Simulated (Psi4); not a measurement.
# AgF (SMILES [F][Ag]) at PBE/def2-TZVPD (core potential, sweep point 4)

What is the vertical electron affinity of AgF at PBE/def2-TZVPD (core potential, sweep point 4)? 

The calculation is run with Psi4 1.11.

## Step 1: The structure to begin with

The species is AgF (2 atoms), meant as a singlet with charge 0. SMILES: `[F][Ag]`. The coordinates come from a PBE0-D4/def2-TZVP relaxation.

Bond lengths: F1–Ag2 1.986 Å.

## Step 2: The energy at PBE/def2-TZVPD (core potential, sweep point 4)

The input, run.py:

```python
import psi4

psi4.set_memory('1600 MB')
psi4.set_num_threads(1)
psi4.set_output_file('psi4.out', False)

m = psi4.geometry("""
F      0.860000    -0.334300     0.425600
Ag    -0.830500     0.274100    -0.421500
units angstrom
symmetry c1
""")

psi4.set_options(dict(basis='def2-TZVPD', puream=True, scf_type='pk', dft_radial_points=99, dft_spherical_points=590))

e_tot = psi4.energy("pbe", molecule=m)
print(f'pbe energy: {e_tot:.10f} Eh')
```

The run is started by

```console
python run.py
```

psi4.out:

```text
[...]
    !!!  WARNING: ECP capability is in beta. Please check occupations closely.  !!!
[...]
  Running in c1 symmetry.
[...]
  Nuclear repulsion =   45.555955651914481
[...]
  Multiplicity = 1
[...]
  Nalpha       = 14
  Nbeta        = 14
[...]
    Number of basis functions: 80
[...]
   @RKS iter   1:  -246.61263624347905   -3.11109e-01   8.52663e-03 DIIS/ADIIS
[...]
   @RKS iter  10:  -246.78556088504936   -8.57753e-09   4.54772e-07 DIIS
[...]
    Orbital Energies [Eh]
    ---------------------
    Doubly Occupied:
       1A    -24.157985     2A     -3.598373     3A     -2.231558
       4A     -2.227611     5A     -2.227611     6A     -0.950514
       7A     -0.354292     8A     -0.320431     9A     -0.320431
      10A     -0.302144    11A     -0.302144    12A     -0.247442
      13A     -0.243052    14A     -0.243052
[...]
  @RKS Final Energy:  -246.78556088504936
   => Energetics <=
    Nuclear Repulsion Energy =             45.5559556519144806
    One-Electron Energy =                -491.9620197242417134
    Two-Electron Energy =                 224.1269454236334013
    DFT Exchange-Correlation Energy =     -24.5064422363555323
    Empirical Dispersion Energy =           0.0000000000000000
    VV10 Nonlocal Energy =                  0.0000000000000000
    Total Energy =                       -246.7855608850493638
[...]
 Multipole Moments:
 ------------------------------------------------------------------------------------
     Multipole            Electronic (a.u.)      Nuclear  (a.u.)        Total (a.u.)
 ------------------------------------------------------------------------------------
 L = 1.  Multiply by 2.5417464519 to convert [e a0] to [Debye]
 Dipole X            :         -0.0000000           -0.0000000           -0.0000000
 Dipole Y            :          0.0000000           -0.0000000            0.0000000
 Dipole Z            :        -19.9839145           17.9231738           -2.0607407
 Magnitude           :                                                    2.0607407
[...]
```

On the terminal:

```text
pbe energy: -246.7855608850 Eh
```

Wall time 6.9 s (1 thread of Intel Xeon Platinum 8259CL at 2.50GHz (Skylake/Cascade Lake), shared host); peak memory 0.51 GiB.

## Step 3: The doublet anion

The input, job.py:

```python
import psi4

psi4.set_memory('1600 MB')
psi4.set_num_threads(1)
psi4.core.set_output_file('output.dat', False)

mol = psi4.geometry("""
-1 2
F      0.860000    -0.334300     0.425600
Ag    -0.830500     0.274100    -0.421500
symmetry c1
""")

options = {'basis': 'def2-TZVPD', 'reference': 'uks', 'puream': True, 'scf_type': 'pk', 'dft_radial_points': 99, 'dft_spherical_points': 590, 'maxiter': 150}
psi4.set_options(options)

result = psi4.energy("pbe")
print(f'pbe energy: {result:.10f} Eh')
```

The run is started by

```console
python job.py
```

output.dat:

```text
[...]
    !!!  WARNING: ECP capability is in beta. Please check occupations closely.  !!!
[...]
  Running in c1 symmetry.
[...]
  Nuclear repulsion =   45.555955651914481
[...]
  Multiplicity = 2
[...]
  Nalpha       = 15
  Nbeta        = 14
[...]
    Number of basis functions: 80
[...]
   @UKS iter   1:  -246.64718887395017   -3.45662e-01   8.75682e-03 DIIS/ADIIS
[...]
   @UKS iter  10:  -246.83790337216101   -3.24390e-08   6.81399e-07 DIIS
[...]
   @S^2 Observed:                7.520428263E-01
[...]
    Orbital Energies [Eh]
    ---------------------
    Alpha Occupied:
       1A    -23.949670     2A     -3.349626     3A     -1.981138
       4A     -1.978906     5A     -1.978906     6A     -0.749169
       7A     -0.134893     8A     -0.091496     9A     -0.091496
      10A     -0.055691    11A     -0.055691    12A     -0.026062
      13A     -0.026062    14A     -0.020542    15A      0.047683
    Alpha Virtual:
      16A      0.141070    17A      0.141070    18A      0.159717
      19A      0.218430    20A      0.266153    21A      0.272923
      22A      0.272923    23A      0.349775    24A      0.349775
      25A      0.381726    26A      0.482943    27A      0.556550
[...]
  @UKS Final Energy:  -246.83790337216101
   => Energetics <=
    Nuclear Repulsion Energy =             45.5559556519144806
    One-Electron Energy =                -498.5280716350500825
    Two-Electron Energy =                 230.8136164203787075
    DFT Exchange-Correlation Energy =     -24.6794038094041035
    Empirical Dispersion Energy =           0.0000000000000000
    VV10 Nonlocal Energy =                  0.0000000000000000
    Total Energy =                       -246.8379033721610085
[...]
 Multipole Moments:
 ------------------------------------------------------------------------------------
     Multipole            Electronic (a.u.)      Nuclear  (a.u.)        Total (a.u.)
 ------------------------------------------------------------------------------------
 L = 1.  Multiply by 2.5417464519 to convert [e a0] to [Debye]
 Dipole X            :          0.0000003           -0.0000000            0.0000003
 Dipole Y            :         -0.0000004           -0.0000000           -0.0000004
 Dipole Z            :        -18.5351526           17.9231738           -0.6119788
 Magnitude           :                                                    0.6119788
[...]
```

Standard output:

```text
pbe energy: -246.8379033722 Eh
```

Run time: 9 s. Hardware: 1 thread of Intel Xeon Platinum 8259CL at 2.50GHz (Skylake/Cascade Lake), shared host; peak memory 0.51 GiB.

## Step 4: Results

At PBE/def2-TZVPD (core potential, sweep point 4):

| quantity | value |
| --- | --- |
| singlet AgF: total energy | -246.78556 Eh |
| singlet AgF: dipole moment | 5.24 D |
| singlet AgF: HOMO energy | -6.61 eV |
| singlet AgF: LUMO energy | -4.22 eV |
| singlet AgF: HOMO–LUMO gap | 2.39 eV |
| doublet anion: total energy | -246.83790 Eh |
| doublet anion: HOMO energy (highest over α and β) | 1.30 eV |
| doublet anion: LUMO energy (lowest over α and β) | 2.15 eV |
| doublet anion: ⟨S²⟩ | 0.752 |
| vertical electron affinity (to the doublet anion) | 1.424 eV |

**Reading.** At fixed nuclei the extra electron is bound by 1.42 eV (137 kJ/mol). The HOMO (doublet anion) lies at positive energy, 1.30 eV, as semi-local functionals often give for anions; only total energies tell whether the electron is bound.
